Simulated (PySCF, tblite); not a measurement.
# C5H12AlAsO: geometry, infrared bands and NMR shifts

Wanted: the infrared bands and NMR shifts of C5H12AlAsO (`[H][As@OH22+]([H])([H])[Al@H-]([C]#C)[O]C(C)C`), by calculation.

Programs: tblite 0.8.0 and PySCF 2.14.0, with density-fitted response routines of our own. Each step states its level of theory. These are calculated values for one molecule in the gas phase, unless marked as measured. Atoms are numbered from 0 throughout.

## (1) Starting geometry

20 atoms, charge 0, multiplicity 1; geometry from: force field or distance geometry start.

Bonds of the start (Å): C0–C1 1.20, C1–Al2 1.95, Al2–As3 2.43, Al2–O4 1.83, O4–C5 1.40, C5–C6 1.53, C5–C7 1.51, C0–H8 1.07, Al2–H9 1.59, As3–H10 1.59, As3–H11 1.55, As3–H12 1.59, C5–H13 1.10, C6–H14 1.12, C6–H15 1.12, C6–H16 1.11, C7–H17 1.11, C7–H18 1.13, C7–H19 1.13.

## (2) Geometry optimisation with GFN2-xTB

The job: settings as JSON, then the geometry in Å.

```
{"job": {"kind": "relax", "xc": "GFN2-xTB", "basis": "xTB"}, "charge": 0, "multiplicity": 1}
C      2.724200     2.891500    -0.098900
C      2.141900     1.881300    -0.397200
Al     1.213900     0.215800    -0.826600
As     2.698500    -1.618100    -0.241500
O     -0.213800     0.124400     0.320900
C     -1.436700    -0.025200    -0.336500
C     -2.410500     1.086800     0.064000
C     -1.979000    -1.352000     0.135700
H      3.222600     3.794800     0.165900
H      0.806000     0.191900    -2.362300
H      2.205400    -2.922800    -0.997600
H      4.181200    -1.296100    -0.570300
H      2.462000    -1.894700     1.309800
H     -1.343300    -0.063900    -1.434900
H     -2.645900     1.761200    -0.802400
H     -2.025000     1.655700     0.942600
H     -3.381800     0.634300     0.364200
H     -3.090900    -1.342800     0.173800
H     -1.590500    -2.185900    -0.512800
H     -1.543300    -1.525400     1.159100
```

Launch:

```bash
$ OMP_NUM_THREADS=1 python probes_run.py task.json out
```

One launch serves the whole session: the jobs run in the order shown.

The log of the run:

```text
step      E/eV     max force
  0    -659.45221    3.037
  1    -659.84704    2.211
  2    -659.82643    7.519
  3    -660.42979    1.566
  4    -660.60565    1.352
  5    -660.97697    0.912
  6    -661.02252    0.735
  7    -661.08454    0.496
  8    -661.10488    0.517
  9    -661.13578    0.573
 10    -661.16461    0.625
 11    -661.19974    0.638
 12    -661.23444    0.562
 13    -661.27426    0.498
 14    -661.31458    0.501
 15    -661.34494    0.524
 16    -661.36653    0.563
 17    -661.39203    0.603
 18    -661.42975    0.601
 19    -661.48346    0.673
 20    -661.54033    0.715
 21    -661.59188    0.516
 22    -661.62935    0.442
 23    -661.65100    0.466
 24    -661.66893    0.366
 25    -661.68775    0.577
 26    -661.70397    0.419
 27    -661.73291    0.333
 28    -661.74374    0.268
 29    -661.75728    0.231
 30    -661.76432    0.206
 31    -661.77171    0.225
 32    -661.77777    0.199
 33    -661.78325    0.158
 34    -661.78802    0.175
 35    -661.79300    0.231
 36    -661.79822    0.231
 37    -661.80336    0.201
 38    -661.80863    0.196
 39    -661.81470    0.181
 40    -661.82138    0.248
 41    -661.82794    0.220
 42    -661.83395    0.185
 43    -661.83929    0.191
 44    -661.84485    0.272
 45    -661.85071    0.280
 46    -661.85552    0.160
 47    -661.85907    0.142
 48    -661.86301    0.170
 49    -661.86754    0.213
 50    -661.87239    0.187
 51    -661.87675    0.148
 52    -661.88067    0.143
 53    -661.88489    0.165
 54    -661.88959    0.186
 55    -661.89330    0.130
 56    -661.89567    0.136
 57    -661.89734    0.107
 58    -661.89863    0.094
 59    -661.89983    0.083
 60    -661.90078    0.125
 61    -661.90158    0.065
 62    -661.90224    0.052
 63    -661.90299    0.059
 64    -661.90368    0.066
 65    -661.90463    0.083
 66    -661.90554    0.079
 67    -661.90645    0.055
 68    -661.90728    0.070
 69    -661.90809    0.061
 70    -661.90872    0.048
 71    -661.90915    0.043
 72    -661.90949    0.039
 73    -661.90987    0.047
 74    -661.91033    0.052
 75    -661.91079    0.060
 76    -661.91113    0.041
 77    -661.91139    0.044
 78    -661.91167    0.040
 79    -661.91203    0.043
 80    -661.91242    0.070
 81    -661.91275    0.055
 82    -661.91298    0.036
 83    -661.91315    0.031
 84    -661.91334    0.049
 85    -661.91358    0.063
 86    -661.91381    0.046
 87    -661.91396    0.024
 88    -661.91405    0.024
 89    -661.91415    0.039
 90    -661.91427    0.043
 91    -661.91438    0.029
 92    -661.91447    0.024
 93    -661.91454    0.030
 94    -661.91462    0.031
 95    -661.91474    0.030
 96    -661.91489    0.027
 97    -661.91504    0.025
 98    -661.91515    0.021
 99    -661.91522    0.014
100    -661.91525    0.014
101    -661.91528    0.016
102    -661.91532    0.017
103    -661.91539    0.021
104    -661.91552    0.026
105    -661.91570    0.030
106    -661.91591    0.037
107    -661.91611    0.033
108    -661.91632    0.032
109    -661.91653    0.046
110    -661.91671    0.025
111    -661.91681    0.015
112    -661.91686    0.012
113    -661.91689    0.012
114    -661.91693    0.011
115    -661.91698    0.013
116    -661.91701    0.012
117    -661.91704    0.014
118    -661.91709    0.016
119    -661.91715    0.017
120    -661.91724    0.026
121    -661.91738    0.031
122    -661.91758    0.038
123    -661.91783    0.042
124    -661.91808    0.035
125    -661.91828    0.034
126    -661.91844    0.034
127    -661.91859    0.039
128    -661.91874    0.042
129    -661.91884    0.029
130    -661.91891    0.025
131    -661.91895    0.016
132    -661.91898    0.019
133    -661.91901    0.013
134    -661.91903    0.013
135    -661.91905    0.012
136    -661.91907    0.017
137    -661.91910    0.019
138    -661.91912    0.010
139    -661.91915    0.012
140    -661.91918    0.015
141    -661.91921    0.017
142    -661.91925    0.013
143    -661.91927    0.010
```

Step by step: (not every step is listed) (the energy doesn't fall at every step)

| step | energy from step 0 (eV) | largest force (eV/Å) |
| --- | --- | --- |
| 0 | 0.0000 | 3.0370 |
| 1 | -0.3948 | 2.2109 |
| 2 | -0.3742 | 7.5187 |
| 3 | -0.9776 | 1.5657 |
| 4 | -1.1534 | 1.3519 |
| 5 | -1.5248 | 0.9118 |
| 6 | -1.5703 | 0.7351 |
| 7 | -1.6323 | 0.4958 |
| 8 | -1.6527 | 0.5170 |
| 21 | -2.1397 | 0.5159 |
| 34 | -2.3358 | 0.1755 |
| 47 | -2.4069 | 0.1420 |
| 60 | -2.4486 | 0.1251 |
| 73 | -2.4577 | 0.0469 |
| 86 | -2.4616 | 0.0464 |
| 99 | -2.4630 | 0.0142 |
| 112 | -2.4647 | 0.0124 |
| 125 | -2.4661 | 0.0336 |
| 138 | -2.4669 | 0.0100 |
| 139 | -2.4669 | 0.0119 |
| 140 | -2.4670 | 0.0148 |
| 141 | -2.4670 | 0.0170 |
| 142 | -2.4670 | 0.0131 |
| 143 | -2.4671 | 0.0099 |

Close pairs (by a distance rule), those that changed most:

| bond | before (Å) | after (Å) | change (Å) |
| --- | --- | --- | --- |
| Al2–As3 | 2.431 | 2.670 | +0.239 |
| Al2–O4 | 1.834 | 1.647 | -0.187 |
| As3–H10 | 1.587 | 1.491 | -0.096 |
| As3–H12 | 1.593 | 1.511 | -0.083 |
| As3–H11 | 1.552 | 1.486 | -0.066 |
| Al2–H9 | 1.589 | 1.545 | -0.044 |
| C7–H18 | 1.126 | 1.090 | -0.036 |
| C6–H14 | 1.123 | 1.087 | -0.036 |

The final coordinates are the input of the step that follows.

## (3) Harmonic vibrations with GFN2-xTB

The job: settings as JSON, then the geometry in Å.

```
{"job": {"kind": "ir", "xc": "GFN2-xTB", "basis": "xTB"}, "charge": 0, "multiplicity": 1}
C      2.680648     2.981299     0.067594
C      2.092951     2.058708    -0.452619
Al     1.139454     0.582471    -1.313938
As     2.215869    -1.364729     0.162210
O     -0.442179     0.209892    -1.043348
C     -1.733391    -0.113409    -0.628408
C     -2.329609     1.045885     0.167136
C     -1.690066    -1.389597     0.211513
H      3.194498     3.786270     0.518509
H      1.705941    -0.084663    -2.587164
H      1.765958    -2.487304    -0.709440
H      3.588722    -1.474391    -0.395855
H      2.565307    -2.346623     1.255596
H     -2.350419    -0.291544    -1.522318
H     -2.340730     1.944472    -0.445059
H     -1.715102     1.236081     1.044233
H     -3.344157     0.812902     0.479735
H     -2.690706    -1.680117     0.519891
H     -1.244662    -2.197277    -0.368955
H     -1.073472    -1.217648     1.095640
```

The log of the run:

```text
mode    cm-1     km/mol
  1      -7.8      0.01
  2      43.3      0.67
  3      49.2      0.06
  4      60.7      0.57
  5     107.7      0.37
  6     115.1      1.67
  7     118.6      1.84
  8     139.9      0.76
  9     153.7      1.34
 10     167.9      1.55
 11     196.8      0.13
 12     215.6     26.95
 13     227.7      8.64
 14     250.6     14.66
 15     334.3      0.90
 16     444.9      2.01
 17     466.2      5.76
 18     529.6     50.28
 19     540.3    307.31
 20     604.8     60.23
 21     679.0     21.10
 22     683.9     47.20
 23     719.9    186.86
 24     909.8      4.62
 25     939.5      2.14
 26     960.5    358.71
 27     968.2      0.46
 28     998.4    101.58
 29    1023.4    105.19
 30    1064.2     26.15
 31    1140.6     11.39
 32    1166.8     12.25
 33    1228.7    275.72
 34    1309.8      7.29
 35    1312.3     10.76
 36    1386.3      6.49
 37    1401.6      6.32
 38    1468.5      2.05
 39    1477.1      2.73
 40    1478.8      3.92
 41    1494.5      4.81
 42    1771.3    242.79
 43    1854.1    807.14
 44    1992.0    585.86
 45    2027.3    468.20
 46    2128.8     38.18
 47    2860.2     65.92
 48    2983.3     46.66
 49    3006.4     37.37
 50    3034.3     27.50
 51    3038.7     11.17
 52    3040.9     13.85
 53    3044.6     76.49
 54    3306.9     14.04
```

Hardware: 1 thread of Arm Neoverse N1, shared host.

Which atoms move in the most intense modes:

| cm⁻¹ | km/mol | atoms |
| --- | --- | --- |
| 540 | 307.3 | H9 80 % |
| 720 | 186.9 | Al2 33 %, H9 26 %, C5 12 %, H8 11 % |
| 960 | 358.7 | H12 38 %, H11 29 %, H10 29 % |
| 1229 | 275.7 | O4 46 %, C5 38 % |
| 1771 | 242.8 | H9 96 % |
| 1854 | 807.1 | H12 99 % |
| 1992 | 585.9 | H10 95 % |
| 2027 | 468.2 | H11 95 % |

## (4) Nuclear shieldings: PBE0/pcSseg-1

Same as in step 3 but for these lines:

```diff
@@ -1,2 +1,2 @@
-{"job": {"kind": "ir", "xc": "GFN2-xTB", "basis": "xTB"}, "charge": 0, "multiplicity": 1}
+{"job": {"kind": "nmr", "xc": "PBE0", "basis": "pcSseg-1"}, "charge": 0, "multiplicity": 1}
 C      2.680648     2.981299     0.067594
```

Method: GIAO PBE0/pcSseg-1 NMR shielding, non-relativistic, gas phase.

The log of the run:

```text
coarse grid: 74432 points
cycle   1  E = -2750.0859705432  dE = -1.750e-01  |g| = 1.109e+00  |ddm| = 4.001e+00
cycle   2  E = -2749.7589688681  dE =  3.270e-01  |g| = 1.607e+00  |ddm| = 2.243e+00
cycle   3  E = -2750.2349142370  dE = -4.759e-01  |g| = 3.606e-01  |ddm| = 1.770e+00
cycle   4  E = -2750.2582830195  dE = -2.337e-02  |g| = 8.343e-02  |ddm| = 3.015e-01
cycle   5  E = -2750.2589559188  dE = -6.729e-04  |g| = 5.494e-02  |ddm| = 9.920e-02
cycle   6  E = -2750.2596955905  dE = -7.397e-04  |g| = 1.391e-02  |ddm| = 4.301e-02
cycle   7  E = -2750.2597426334  dE = -4.704e-05  |g| = 2.088e-03  |ddm| = 1.186e-02
cycle   8  E = -2750.2597437454  dE = -1.112e-06  |g| = 6.507e-04  |ddm| = 2.938e-03
final grid: 156680 points
cycle   9  E = -2750.2598208720  dE = -4.784e-08  |g| = 7.074e-04  |ddm| = 2.316e-03
cycle  10  E = -2750.2598208342  dE =  3.773e-08  |g| = 8.208e-04  |ddm| = 1.437e-03
cycle  11  E = -2750.2598210014  dE = -1.672e-07  |g| = 1.034e-04  |ddm| = 7.678e-04
cycle  12  E = -2750.2598210038  dE = -2.447e-09  |g| = 2.306e-05  |ddm| = 9.195e-05
cycle  13  E = -2750.2598210040  dE = -1.382e-10  |g| = 7.865e-06  |ddm| = 2.023e-05
converged SCF energy = -2750.2598210040

GIAO shielding tensors (ppm)
atom      isotropic    diamagn.    paramagn.     s11        s22        s33       span
  0 C       86.555     261.015    -174.460     -1.874      2.257    259.282    261.155
  1 C       85.101     255.341    -170.240    -15.672    -14.669    285.643    301.315
  2 Al     476.088     797.009    -320.922    427.441    482.849    517.973     90.532
  3 As    1934.551    2878.718    -944.167   1861.083   1969.010   1973.560    112.478
  4 O      241.593     403.196    -161.603    199.469    245.025    280.285     80.816
  5 C      116.334     238.713    -122.380     90.145    102.217    156.638     66.493
  6 C      157.036     248.692     -91.656    138.097    147.504    185.507     47.410
  7 C      157.756     250.496     -92.740    141.718    148.225    183.325     41.608
  8 H       30.088      33.199      -3.111     24.654     24.774     40.837     16.183
  9 H       27.515      29.362      -1.847     24.110     25.655     32.779      8.669
 10 H       28.959      30.628      -1.669     22.283     23.649     40.944     18.661
 11 H       29.102      28.652       0.450     21.999     22.996     42.311     20.313
 12 H       28.078      28.568      -0.489     20.852     21.965     41.418     20.566
 13 H       27.137      28.915      -1.778     23.610     25.782     32.020      8.410
 14 H       30.101      29.613       0.488     26.579     27.964     35.759      9.179
 15 H       30.553      31.644      -1.091     28.018     29.928     33.713      5.695
 16 H       30.699      29.120       1.579     26.386     28.263     37.449     11.063
 17 H       30.597      30.109       0.488     26.222     28.373     37.197     10.975
 18 H       30.197      31.772      -1.575     26.364     29.434     34.792      8.428
 19 H       30.642      32.954      -2.312     27.862     30.626     33.438      5.576
```

It took 96 s on 1 thread of Arm Neoverse N1, shared host; peak memory 1 GiB.

The references, computed at this level on geometries of the same kind, shield at (ppm): ¹H TMS 31.72, ¹³C TMS 186.9, ¹⁷O H2O 336.1, ²⁷Al AlH4- 490.0, ⁷⁵As AsH3 1989. Their shielding less the atom's gives the shift. The references are single molecules in the gas phase, so shifts against H2O, NH3, PH3, H3PO4 or CFCl3 are not on the usual liquid scales and can be off by tens of ppm. Shifts against hydride references such as AlH4− lie on their own scale. Atoms listed in one row are averaged.

| atoms | environment | σ (ppm) | δ (ppm) |
| --- | --- | --- | --- |
| C1 | carbon bonded to C, Al | 85.1 | 101.8 |
| C0 | carbon bonded to C, H | 86.6 | 100.4 |
| C5 | carbon bonded to 2 C, O, H | 116.3 | 70.6 |
| C6 | carbon bonded to C, 3 H | 157.0 | 29.9 |
| C7 | carbon bonded to C, 3 H | 157.8 | 29.2 |
| H13 | hydrogen on a carbon bonded to 2 C, O | 27.14 | 4.58 |
| H9 | hydrogen on an aluminium bonded to C, As, O | 27.51 | 4.20 |
| H12 | hydrogen on an arsenic bonded to Al | 28.08 | 3.64 |
| H10 | hydrogen on an arsenic bonded to Al | 28.96 | 2.76 |
| H11 | hydrogen on an arsenic bonded to Al | 29.10 | 2.61 |
| H8 | hydrogen on a carbon bonded to C | 30.09 | 1.63 |
| H14, H15, H16 | hydrogen on a carbon bonded to C | 30.45 | 1.27 |
| H17, H18, H19 | hydrogen on a carbon bonded to C | 30.48 | 1.24 |
| Al2 | aluminium bonded to C, As, O, H | 476.1 | 13.9 |
| As3 | arsenic bonded to Al, 3 H | 1935 | 54 |
| O4 | oxygen bonded to C, Al | 241.6 | 94.5 |

The run also stored atomic charges by several schemes (e):

| atoms | Mulliken | IAO | Hirshfeld | ESP fit |
| --- | --- | --- | --- | --- |
| C0 | -0.18 | -0.21 | -0.11 | -0.24 |
| C1 | -0.24 | -0.38 | -0.23 | -0.48 |
| Al2 | 1.02 | 0.84 | 0.44 | 1.10 |
| As3 | -0.24 | 0.21 | 0.23 | 0.03 |
| O4 | -0.75 | -0.67 | -0.29 | -0.74 |
| C5 | 0.06 | 0.13 | 0.06 | 0.64 |
| C6 | -0.25 | -0.43 | -0.13 | -0.50 |
| C7 | -0.27 | -0.42 | -0.13 | -0.67 |

Mayer bond orders: C0–C1 2.50, C1–Al2 0.85, Al2–As3 0.16, Al2–O4 0.90, O4–C5 0.85, C5–C6 1.03, C5–C7 1.03.

## (5) What came out

```
                                                              quantity                                               value
                             strongest single infrared mode (GFN2-xTB)                               1854 cm⁻¹, 807 km/mol
                                          zero-point energy (GFN2-xTB)                                       89.6 kcal/mol
                                ¹³C shifts against TMS (PBE0/pcSseg-1)                  101.8, 100.4, 70.6, 29.9, 29.2 ppm
¹H shifts against TMS (PBE0/pcSseg-1, means over atoms taken as alike)  4.58, 4.20, 3.64, 2.76, 2.61, 1.63, 1.27, 1.24 ppm
                             ²⁷Al shifts against AlH4- (PBE0/pcSseg-1)                                            13.9 ppm
                              ⁷⁵As shifts against AsH3 (PBE0/pcSseg-1)                                              54 ppm
                                ¹⁷O shifts against H2O (PBE0/pcSseg-1)                                            94.5 ppm
```

What this shows: The optimisation took 143 steps and gained 2.467 eV; among the close pairs (by a distance rule), Al2–As3 changed most, from 2.431 to 2.670 Å. The lowest mode is slightly imaginary (8i cm⁻¹), a soft motion within the noise of the Hessian, so the minimum is not strictly shown. The strongest single mode, at 1854 cm⁻¹, moves mainly H12. GFN2-xTB is a fitted tight-binding method: band positions and strengths are rough. Its intensities can rank the bands wrongly. At PBE0/pcSseg-1: The widest tensor belongs to C1: span 301 ppm, with a paramagnetic part of -170 ppm. Spin-orbit coupling is left out, which matters for shieldings and couplings at and beside the heavy atoms.
